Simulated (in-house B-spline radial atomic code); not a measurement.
# Sm¹⁹⁺: ionisation energy by several methods

How far do functionals differ on the ionisation energy of Sm¹⁹⁺? Each run solves Sm¹⁹⁺ and then the next ion ([Kr] 4d6).

The numbers are computed with in-house B-spline radial atomic code version 1 (Dirac-Coulomb, several functionals; spherical all-electron atom at the radial basis limit), except any that are marked as measured or tabulated.

## (1) What is computed

- element: samarium (Z = 62)
- charge: +19
- electrons: 43
- configuration: [Kr] 4d7
- nucleus: Fermi, rms radius 5.082 fm

Outer shells as boxes (Hund's rule):

[Kr] 4d7
```
[Kr] core
4d [↑↓][↑↓][↑ ][↑ ][↑ ]
```

The boxes only draw the filling; these runs are spin-restricted and spherical.

## (2) AM05

Settings, as recorded:

```ini
Z = 62
electrons = 43.0
configuration = [Kr] 4d7
hamiltonian = dirac
method = am05
spin_polarised = False
nucleus = fermi
rms_radius = 5.0819
mass_number = 152
atomic_mass = 151.919738646
speed_of_light = 137.035999084
```

Run with:

```
$ python run_scf.py task.json out
```

One command runs all members of the session, one after another, from task.json.

Results of the run (chosen fields of its result record, rounded):

```text
{
  "status": "converged",
  "scf [iteration, energy, orbital gradient]": [
    [1, -10256.4338927, 2.06],
    [2, -10285.5050092, 0.801],
    [3, -10289.8565593, 0.234],
    [4, -10290.2974975, 0.0689],
    [5, -10290.3371837, 0.0308],
    [6, -10290.3443304, 0.00143],
    [7, -10290.3443422, 7.82e-06],
    [8, -10290.3443422, 3.69e-07]
  ],
  "energy [hartree]": {"total": -10290.3443422, "kinetic": 11165.9245544, "nuclear": -24434.1799475, "coulomb": 3189.17389783, "xc": -211.262846983},
  "breit [hartree]": {"gaunt": 10.35466, "retardation": -1.085191, "frequency_dependence": -0.1316963},
  "qed [hartree]": {"self_energy": 7.221668, "uehling": -1.13079, "wichmann_kroll": 0.03387776},
  "recoil [hartree]": 0.0243315,
  "total_with_corrections [hartree]": -10275.0574804,
  "orbitals [hartree, bohr; first row names the columns]": [
    ["name", "occ", "eps", "<r>", "<r^2>", "<1/r>", "r_max", "density_at_nucleus", "small_component", "breit_shift", "self_energy", "hyperfine_A/g_I (MHz)"],
    ["1s1/2", 2.0, -1729.9924, 0.022758, 0.00070577, 68.761, 0.0145, 214110.0, 0.053044, 4.9952, 2.9646, 82049000.0],
    ["2s1/2", 2.0, -297.74651, 0.096549, 0.011061, 16.342, 0.082373, 27621.0, 0.011654, 0.61814, 0.40032, 10135000.0],
    ["2p1/2", 2.0, -283.24894, 0.08076, 0.0080542, 16.327, 0.062384, 1101.3, 0.011707, 0.96479, 0.01237, 3206700.0],
    ["2p3/2", 4.0, -261.12655, 0.087382, 0.0092959, 14.554, 0.068021, "-", 0.010907, 0.6913, 0.042342, 430220.0],
    ["3s1/2", 2.0, -79.119298, 0.25409, 0.073868, 5.9563, 0.23381, 5890.9, 0.0036726, 0.13112, 0.088253, 2148000.0],
    ["3p1/2", 2.0, -72.888526, 0.24358, 0.068958, 5.8741, 0.22075, 259.35, 0.0036168, 0.19427, 0.0049941, 666100.0],
    ["3p3/2", 4.0, -68.379336, 0.25615, 0.07603, 5.4281, 0.2327, "-", 0.0033956, 0.13875, 0.010492, 89313.0],
    ["3d3/2", 4.0, -57.575618, 0.22762, 0.060957, 5.3029, 0.18528, "-", 0.0032747, 0.11045, -0.00072643, 44734.0],
    ["3d5/2", 6.0, -56.593818, 0.23153, 0.062927, 5.1913, 0.18865, "-", 0.0032109, 0.086923, 0.0018641, 18060.0],
    ["4s1/2", 2.0, -28.669108, 0.55354, 0.34462, 2.6122, 0.52808, 1547.5, 0.0012868, 0.034388, 0.023126, 563450.0],
    ["4p1/2", 2.0, -26.205031, 0.56011, 0.35517, 2.5281, 0.53066, 67.359, 0.0012286, 0.048453, 0.0012571, 168490.0],
    ["4p3/2", 4.0, -25.064976, 0.58274, 0.38401, 2.3856, 0.5533, "-", 0.0011618, 0.034386, 0.0026518, 22768.0],
    ["4d3/2", 2.8, -20.95585, 0.59415, 0.4042, 2.2311, 0.55239, "-", 0.0010424, 0.02416, -0.00013479, 10347.0],
    ["4d5/2", 4.2, -20.729418, 0.60091, 0.41318, 2.1975, 0.55911, "-", 0.0010253, 0.018475, 0.00046082, 4188.8]
  ],
  "sum_r [bohr^k]": {"-1": 394.1097, "1": 13.81497, "2": 7.090677},
  "density_at_nucleus [bohr^-3]": 501200.3,
  "ionisation_energy [hartree]": 21.5021538,
  "ionisation_energy_with_corrections [hartree]": 21.4961945
}
```

Wall time 1.4 s (1 thread, shared host).

The run also solves the next ion with the same method; the record keeps the difference, ionisation_energy.

## (3) exchange-only LDA

Settings: those of step 2 with these lines changed.

```diff
@@ -4,3 +4,3 @@
 hamiltonian = dirac
-method = am05
+method = lda,
 spin_polarised = False
```

Main fields:

```text
{
  "status": "converged",
  "scf [iteration, energy, orbital gradient]": [
    [1, -10251.2571848, 2.04],
    [2, -10280.0736152, 0.808],
    [3, -10284.5274805, 0.235],
    [4, -10284.9729499, 0.0673],
    [5, -10285.0119403, 0.0309],
    [6, -10285.0192571, 0.00141],
    [7, -10285.0192691, 8.5e-06],
    [8, -10285.0192691, 4.52e-07]
  ],
  "energy [hartree]": {"total": -10285.0192691, "kinetic": 11163.6515742, "nuclear": -24431.1913271, "coulomb": 3188.41728872, "xc": -205.896804959},
  "breit [hartree]": {"gaunt": 10.35314, "retardation": -1.085229, "frequency_dependence": -0.1316919},
  "qed [hartree]": {"self_energy": 7.218749, "uehling": -1.130284, "wichmann_kroll": 0.03386494},
  "recoil [hartree]": 0.02431219,
  "total_with_corrections [hartree]": -10269.7364083,
  "orbitals [hartree, bohr; first row names the columns]": [
    ["name", "occ", "eps", "<r>"],
    ["1s1/2", 2.0, -1729.747, 0.022761],
    ["2s1/2", 2.0, -297.61342, 0.096559],
    ["2p1/2", 2.0, -283.16248, 0.080757],
    ["2p3/2", 4.0, -261.03644, 0.087379],
    ["3s1/2", 2.0, -79.011911, 0.25418],
    ["3p1/2", 2.0, -72.792518, 0.24364],
    ["3p3/2", 4.0, -68.284726, 0.25622],
    ["3d3/2", 4.0, -57.478904, 0.22768],
    ["3d5/2", 6.0, -56.49741, 0.23159],
    ["4s1/2", 2.0, -28.572165, 0.55372],
    ["4p1/2", 2.0, -26.113836, 0.56029],
    ["4p3/2", 4.0, -24.972223, 0.58312],
    ["4d3/2", 2.8, -20.869313, 0.5947],
    ["4d5/2", 4.2, -20.642813, 0.60153]
  ],
  "sum_r [bohr^k]": {"-1": 394.0615, "1": 13.82252, "2": 7.101946},
  "ionisation_energy [hartree]": 21.4153521,
  "ionisation_energy_with_corrections [hartree]": 21.4094006
}
```

Wall time 1.3 s (1 thread, shared host).

## (4) All methods side by side

| method | rung | total energy (hartree) | ΔSCF (eV) | with Breit, QED, recoil (eV) | −ε highest (eV) | corrected ΔSCF less tabulated (eV) |
| --- | --- | --- | --- | --- | --- | --- |
| exchange-only LDA | LDA | -10285.0193 | 582.74 | 582.58 | 561.72 (4d5/2) | +1.58 |
| AM05 | GGA | -10290.3443 | 585.10 | 584.94 | 564.08 (4d5/2) | +3.94 |

What this shows: The tabulated ionisation energy is 581 ± 4 eV (tabulated theoretical; NIST Atomic Spectra Database). exchange-only LDA comes nearest (+1.58 eV) and AM05 is farthest (+3.94 eV, 0.68 %). The table's own uncertainty is as large as these misses, so the order means little. Open shells are averaged (over orientations, and over spins where the run is restricted), while tables refer to the lowest levels. For the semilocal functionals minus the highest level recovers only 96 % of their own ΔSCF value, a mark of self-interaction.

Members of this set that are not shown: 2 used exact exchange with fractional occupations of an open shell, which is unsound here.

Cost against accuracy (CPU time on one thread of a shared host; * marks runs that also wrote radial tables):

| method | CPU time | miss (eV) |
| --- | --- | --- |
| exchange-only LDA | 1.3 s | +1.58 |
| AM05 | 1.4 s | +3.94 |
